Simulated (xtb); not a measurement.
# GFN1-xTB run of [B9SbH9]− ([closo-1-SbB9 (no H on Sb)]-)

Wanted: a structure relaxation of [B9SbH9]− ([closo-1-SbB9 (no H on Sb)]-). 

The calculation is run with xtb 6.7.1 later snapshot.

### 1 The structure to begin with

[B9SbH9]−: 19 atoms, total charge -1, spin state singlet. All atoms were displaced at random from a relaxed shape. The run starts from this shape.

Some bond lengths: B1–B3 1.651 Å, B1–B4 1.569 Å, B3–B4 1.551 Å, B1–B5 1.781 Å, B4–B5 1.724 Å, B2–B6 1.831 Å, B3–B6 1.666 Å, B4–B6 1.775 Å, B1–Sb7 2.166 Å, B2–Sb7 2.213 Å, B3–Sb7 2.259 Å, B4–B9 1.728 Å, B5–B9 1.576 Å, B6–B9 1.780 Å, B8–B9 1.610 Å, B5–B10 1.815 Å. Some angles: B1–B3–B4 58.6°, B1–B3–B6 109.2°, B1–B3–Sb7 65.1°, B4–B3–B6 66.9°, B4–B3–Sb7 122.1°, B6–B3–Sb7 124.8°, B3–B1–B4 57.5°, B3–B1–B5 102.6°, B3–B1–Sb7 71.1°, B4–B1–B5 61.6°.

### 2 A geometry optimisation at GFN1-xTB

File xtb.inp:

```
$opt
   hessian=lindh-d2
$end
```

File struc.xyz:

```xyz
19

B      0.29102     0.71559    -1.27199
B     -0.24872     1.04470     1.25677
B      1.20480     0.82660     0.09817
B      1.02146    -0.52293    -0.64432
B     -0.64870    -0.77154    -0.99179
B      0.82140    -0.43467     1.11765
Sb    -0.12496     2.60849    -0.30421
B     -0.99994    -0.61162     0.84789
B     -0.01106    -1.66596     0.13802
B     -1.32410     0.78962    -0.35811
H      0.33171     1.00570    -2.45055
H     -0.48141     1.40709     2.42477
H      2.41406     1.27171     0.25259
H      2.03584    -1.08878    -1.35197
H     -1.33675    -1.29567    -1.90998
H      1.40849    -0.73060     2.06299
H     -1.83700    -0.94863     1.56029
H      0.05910    -2.78660     0.34691
H     -2.47522     1.06008    -0.58623
```

Command:

```sh
$ xtb struc.xyz -I xtb.inp --gfn 1 -o normal --chrg -1 > out.txt 2> xtb.err
```

The program printed:

```text
* xtb version 6.7.1
   ID    Z sym.   atoms
    1    5 B      1-6, 8-10
    2   51 Sb     7
    3    1 H      11-19

           -------------------------------------------------
          |                Calculation Setup                |
           -------------------------------------------------

          program call               : xtb struc.xyz -I xtb.inp --gfn 1 -o normal --chrg -1
          coordinate file            : struc.xyz
          omp threads                :                     1

molecular fragmentation (1/2 indicates fragments):
1111111111121121212
# atoms in fragment 1/2:    15     4
 fragment masses (1/2) :      224.10        4.03
CMA distance (Bohr)    :   3.906
constraining FC (au)   :  0.0500

           -------------------------------------------------
          |                 G F N 1 - x T B                 |
           -------------------------------------------------

      * Hamiltonian:
        H0-scaling (s, p, d)           1.850000    2.250000    2.000000
        zeta-weighting                 0.000000
      * Dispersion:
        s8                             2.400000
        a1                             0.630000
        a2                             5.000000
        s9                             0.000000
      * Repulsion:
        kExp                           1.500000
        rExp                           1.000000
      * Coulomb:
        alpha                          2.000000
        third order                    atomic
        anisotropic                    false
      * Halogen bond correction:
        rad-scale                      1.300000
        damping                        0.440000

          ...................................................
          :                      SETUP                      :
          :.................................................:
          :  # basis functions                  64          :
          :  # atomic orbitals                  63          :
          :  # shells                           39          :
          :  # electrons                        42          :
          :  # halogen bonds                     0          :
          :  max. iterations                   250          :
          :  Hamiltonian                  GFN1-xTB          :
          :  restarted?                      false          :
          :  GBSA solvation                  false          :
          :  PC potential                    false          :
          :  electronic temp.          300.0000000     K    :
          :  accuracy                    1.0000000          :
          :  -> integral cutoff          0.2500000E+02      :
          :  -> integral neglect         0.1000000E-07      :
          :  -> SCF convergence          0.1000000E-05 Eh   :
          :  -> wf. convergence          0.2000000E-04 e    :
          :  Broyden damping             0.4000000          :
          :  net charge                         -1          :
          :  unpaired electrons                  0          :
          ...................................................

 iter      E             dE          RMSdq      gap      omega  full diag
   1    -20.2363294 -0.202363E+02  0.108E+01    3.85       0.0  T
   2    -20.2948341 -0.585047E-01  0.718E+00    4.01       1.0  T
   3    -18.7183972  0.157644E+01  0.581E+00    2.81       1.0  T
[... 7 lines of this table left out ...]
  11    -20.4598774 -0.329187E-09  0.638E-05    3.90     359.5  T

   *** convergence criteria satisfied after 11 iterations ***

         #    Occupation            Energy/Eh            Energy/eV
      -------------------------------------------------------------
         1        2.0000           -0.6845764             -18.6283
       ...           ...                  ...                  ...
        15        2.0000           -0.2435183              -6.6265
        16        2.0000           -0.2417775              -6.5791
        17        2.0000           -0.2313343              -6.2949
[... 8 lines of this table left out ...]
        26                          0.0517013               1.4069
       ...                                ...                  ...
        63                          1.0078879              27.4260
      -------------------------------------------------------------
                  HL-Gap            0.1432117 Eh            3.8970 eV
             Fermi-level           -0.1323655 Eh           -3.6018 eV

 SCC (total)                   0 d,  0 h,  0 min,  0.035 sec
 SCC setup                      ...        0 min,  0.000 sec (  0.447%)
 Dispersion                     ...        0 min,  0.000 sec (  0.226%)
 classical contributions        ...        0 min,  0.000 sec (  0.103%)
 integral evaluation            ...        0 min,  0.008 sec ( 21.889%)
 iterations                     ...        0 min,  0.010 sec ( 29.851%)
 molecular gradient             ...        0 min,  0.016 sec ( 46.660%)
 printout                       ...        0 min,  0.000 sec (  0.772%)

[... 3 lines left out ...]
         :: total energy             -20.143897090480 Eh    ::
[... 31 lines left out ...]
          :   energy convergence         0.5000000E-05 Eh   :
          :   grad. convergence          0.1000000E-02 Eh/α :
[... 26 lines left out ...]
 * total energy  :   -20.1438971 Eh     change       -0.8444800E-11 Eh
[... 16 lines left out ...]
 * total energy  :   -20.2135357 Eh     change       -0.6963862E-01 Eh
[... 16 lines left out ...]
 * total energy  :   -20.2337504 Eh     change       -0.2021470E-01 Eh
[... 16 lines left out ...]
 * total energy  :   -20.2372899 Eh     change       -0.3539520E-02 Eh
[... 16 lines left out ...]
 * total energy  :   -20.2379167 Eh     change       -0.6267516E-03 Eh
[... 18 lines left out ...]
 * total energy  :   -20.2381077 Eh     change       -0.1910121E-03 Eh
[... 18 lines left out ...]
 * total energy  :   -20.2382077 Eh     change       -0.9995357E-04 Eh
[... 18 lines left out ...]
 * total energy  :   -20.2382522 Eh     change       -0.4452886E-04 Eh
[... 18 lines left out ...]
 * total energy  :   -20.2382779 Eh     change       -0.2575936E-04 Eh
[... 17 lines left out ...]
 * total energy  :   -20.2382914 Eh     change       -0.1349523E-04 Eh
[... 17 lines left out ...]
 * total energy  :   -20.2382999 Eh     change       -0.8461661E-05 Eh
[... 16 lines left out ...]
 * total energy  :   -20.2383033 Eh     change       -0.3382265E-05 Eh
[... 4 lines left out ...]
   *** GEOMETRY OPTIMIZATION CONVERGED AFTER 12 ITERATIONS ***
[... 2 lines left out ...]
 total energy gain   :        -0.0944062 Eh      -59.2408 kcal/mol
[... 15 lines left out ...]
 final structure:
[... 40 lines left out ...]
          |                Final Singlepoint                |
[... 19 lines left out ...]
          :  -> SCF convergence          0.1000000E-05 Eh   :
          :  -> wf. convergence          0.2000000E-04 e    :
[... 10 lines left out ...]
   *** convergence criteria satisfied after 3 iterations ***
[... 16 lines left out ...]
 SCC (total)                   0 d,  0 h,  0 min,  0.027 sec
 SCC setup                      ...        0 min,  0.000 sec (  0.450%)
 Dispersion                     ...        0 min,  0.000 sec (  0.215%)
 classical contributions        ...        0 min,  0.000 sec (  0.088%)
 integral evaluation            ...        0 min,  0.007 sec ( 26.776%)
 iterations                     ...        0 min,  0.003 sec ( 11.311%)
 molecular gradient             ...        0 min,  0.016 sec ( 60.220%)
 printout                       ...        0 min,  0.000 sec (  0.873%)

         :::::::::::::::::::::::::::::::::::::::::::::::::::::
         ::                     SUMMARY                     ::
         :::::::::::::::::::::::::::::::::::::::::::::::::::::
         :: total energy             -20.238303280361 Eh    ::
         :: gradient norm              0.000912219154 Eh/a0 ::
         :: HOMO-LUMO gap              3.641444756114 eV    ::
         ::.................................................::
         :: SCC energy               -20.450222412740 Eh    ::
         :: -> electrostatic           0.094400356054 Eh    ::
         :: repulsion energy           0.224380659192 Eh    ::
         :: dispersion energy         -0.012461526813 Eh    ::
         :: halogen bond corr.         0.000000000000 Eh    ::
         :: add. restraining           0.000000000000 Eh    ::
         :: total charge              -1.000000000000 e     ::
         :::::::::::::::::::::::::::::::::::::::::::::::::::::

           -------------------------------------------------
          |                Property Printout                |
           -------------------------------------------------

    * Orbital Energies and Occupations

         #    Occupation            Energy/Eh            Energy/eV
      -------------------------------------------------------------
         1        2.0000           -0.6786270             -18.4664
       ...           ...                  ...                  ...
         9        2.0000           -0.3412308              -9.2854
        10        2.0000           -0.3221717              -8.7667
        11        2.0000           -0.3198299              -8.7030
[... 20 lines of this table left out ...]
        32                          0.1078510               2.9348
       ...                                ...                  ...
        63                          0.7791467              21.2017
      -------------------------------------------------------------
                  HL-Gap            0.1338206 Eh            3.6414 eV
             Fermi-level           -0.1379306 Eh           -3.7533 eV

  Mulliken/CM5 charges         n(s)   n(p)   n(d)
     1     -0.01299 -0.17600   0.980  2.033  0.000
     2     -0.01276 -0.17573   0.980  2.033  0.000
     3     -0.01285 -0.17582   0.979  2.033  0.000
[... 15 lines of this table left out ...]
    19     -0.11787 -0.00721   1.118  0.000  0.000

Wiberg/Mayer (AO) data.
largest (>0.10) Wiberg bond orders for each atom

 ---------------------------------------------------------------------------
     #   Z sym  total        # sym  WBO       # sym  WBO       # sym  WBO
 ---------------------------------------------------------------------------
     1   5      3.676 --    11      0.910     7      0.631     5      0.560
                             4      0.556     3      0.451    10      0.449
     2   5      3.676 --    12      0.909     7      0.631     6      0.559
[... 25 lines of this table left out ...]
    19   1      0.986 --    10      0.910
 ---------------------------------------------------------------------------

Topologies differ in total number of bonds
Writing topology from bond orders to xtbtopo.mol

 dipole moment from electron density (au)
     X       Y       Z
  -0.0510   1.1234  -0.1359  total (Debye):    2.879

           -------------------------------------------------
          |                Geometry Summary                 |
           -------------------------------------------------

      molecular mass/u    :      228.1305029
   center of mass at/Å    :       -0.0486655       1.4002359      -0.1301564
  moments of inertia/u·Å² :        0.2120675E+03   0.6493391E+03   0.6494385E+03
rotational constants/cm⁻¹ :        0.7949181E-01   0.2596122E-01   0.2595724E-01

 * 25 selected distances

     #   Z          #   Z                                           value/Å
     1   5          4   5                                         1.8036453
     3   5          4   5                                         1.8024206
     1   5          5   5                                         1.8002008
     2   5          6   5                                         1.8008561
     3   5          6   5                                         1.8014876
     1   5          7  51                                         2.3110500
     2   5          7  51                                         2.3108784
     3   5          7  51                                         2.3109000
     2   5          8   5                                         1.8028645
     4   5          9   5                                         1.7353718
     5   5          9   5                                         1.7383509
     6   5          9   5                                         1.7358903
     8   5          9   5                                         1.7347656
     5   5         10   5                                         1.8020611
     7  51         10   5                                         2.3112808 (max)
     8   5         10   5                                         1.8011759
     1   5         11   1                                         1.1987662
     2   5         12   1                                         1.1990757
     3   5         13   1                                         1.1990050
     4   5         14   1                                         1.1902065
     5   5         15   1                                         1.1903521
     6   5         16   1                                         1.1905116
     8   5         17   1                                         1.1907016
     9   5         18   1                                         1.1888065 (min)
    10   5         19   1                                         1.1988463

 * 3 distinct bonds (by element types)

   Z      Z             #   av. dist./Å        max./Å        min./Å
   1 H    5 B           9     1.1940302     1.1990757     1.1888065
   5 B    5 B          12     1.7799242     1.8036453     1.7347656
   5 B   51 Sb          4     2.3110273     2.3112808     2.3108784

optimized geometry written to: xtbopt.xyz

           -------------------------------------------------
          | TOTAL ENERGY              -20.238303280361 Eh   |
          | GRADIENT NORM               0.000912219154 Eh/α |
          | HOMO-LUMO GAP               3.641444756114 eV   |
           -------------------------------------------------

------------------------------------------------------------------------
------------------------------------------------------------------------
 total:
 * wall-time:     0 d,  0 h,  0 min,  0.455 sec
 *  cpu-time:     0 d,  0 h,  0 min,  0.455 sec
 * ratio c/w:     1.000 speedup
 SCF:
 * wall-time:     0 d,  0 h,  0 min,  0.035 sec
 *  cpu-time:     0 d,  0 h,  0 min,  0.035 sec
 * ratio c/w:     1.000 speedup
 ANC optimizer:
 * wall-time:     0 d,  0 h,  0 min,  0.407 sec
 *  cpu-time:     0 d,  0 h,  0 min,  0.407 sec
 * ratio c/w:     1.000 speedup
```

Standard error:

```text
normal termination of xtb
```

It also wrote xtbopt.xyz:

```text
19
 energy: -20.238303280361 gnorm: 0.000912219154 xtb: 6.7.1
B            0.20463506766827        0.72675073660273       -1.42432013465711
B           -0.25908037238749        0.98235686754248        1.27436927130191
B            1.32600323495151        0.92875066623443        0.14946908195974
B            1.13823102960419       -0.64275385633244       -0.71298926434833
B           -0.75603540931195       -0.74373684318984       -1.02998418503763
B            0.81355995209067       -0.46078980300339        1.17510854276943
Sb          -0.09871169490491        2.70107509832098       -0.26200559272547
B           -1.08128199652699       -0.56723382635404        0.85834887563788
B            0.06972650132594       -1.67565387780259        0.18307449659633
B           -1.38264658134388        0.77957607033245       -0.29902595562871
H            0.38519609297358        0.96764689343258       -2.58466783304188
H           -0.46776663324251        1.43739504084833        2.36394381640491
H            2.44156345375456        1.34088518484013        0.30205747377197
H            2.06021226855017       -1.09597750259509       -1.31393037209434
H           -1.38210106221170       -1.28448654245487       -1.88588685994667
H            1.47147151270367       -0.76741758817572        2.11874479183981
H           -1.97195958802248       -0.95966563140639        1.54425035844146
H            0.11478916989108       -2.85756238267095        0.30274991106845
H           -2.52578494556173        1.06342129583122       -0.52240642231175
```

Run time: 0.47 s. Hardware: 1 thread of Arm Neoverse N1, shared host.

Steps, from the record of the run:

```tsv
step	energy from the first frame kept (eV)
0	0.0000
1	-1.8950
2	-2.4450
3	-2.5413
4	-2.5584
5	-2.5636
6	-2.5663
7	-2.5675
8	-2.5682
9	-2.5686
10	-2.5688
11	-2.5689
```

After the run. Some bond lengths: B1–B4 1.804 Å, B3–B4 1.802 Å, B1–B5 1.800 Å, B2–B6 1.801 Å, B3–B6 1.801 Å, B1–Sb7 2.311 Å, B2–Sb7 2.311 Å, B3–Sb7 2.311 Å, B2–B8 1.803 Å, B4–B9 1.735 Å, B5–B9 1.738 Å, B6–B9 1.736 Å, B8–B9 1.735 Å, B5–B10 1.802 Å, Sb7–B10 2.311 Å, B8–B10 1.801 Å. Some angles: B1–B4–B3 65.2°, B1–B4–B9 109.7°, B3–B4–B9 109.6°, B4–B1–B5 64.5°, B4–B1–Sb7 121.2°, B5–B1–Sb7 121.2°, B4–B3–B6 64.6°, B4–B3–Sb7 121.3°, B6–B3–Sb7 121.2°, B1–B5–B9 109.7°.

### 3 Outcome

At GFN1-xTB:

| quantity | value |
| --- | --- |
| total energy at the end | -20.23830 Eh |
| HOMO energy | -5.57 eV |
| LUMO energy | -1.93 eV |
| HOMO–LUMO gap | 3.64 eV |
| dispersion energy | -32.72 kJ/mol |

What this shows: At the final geometry: Some bond lengths: B1–B4 1.804 Å, B3–B4 1.802 Å, B1–B5 1.800 Å, B2–B6 1.801 Å, B3–B6 1.801 Å, B1–Sb7 2.311 Å, B2–Sb7 2.311 Å, B3–Sb7 2.311 Å, B2–B8 1.803 Å, B4–B9 1.735 Å, B5–B9 1.738 Å, B6–B9 1.736 Å, B8–B9 1.735 Å, B5–B10 1.802 Å, Sb7–B10 2.311 Å, B8–B10 1.801 Å. Some angles: B1–B4–B3 65.2°, B1–B4–B9 109.7°, B3–B4–B9 109.6°, B4–B1–B5 64.5°, B4–B1–Sb7 121.2°, B5–B1–Sb7 121.2°, B4–B3–B6 64.6°, B4–B3–Sb7 121.3°, B6–B3–Sb7 121.2°, B1–B5–B9 109.7°. The optimisation took 12 steps and changed the energy by -2.569 eV.
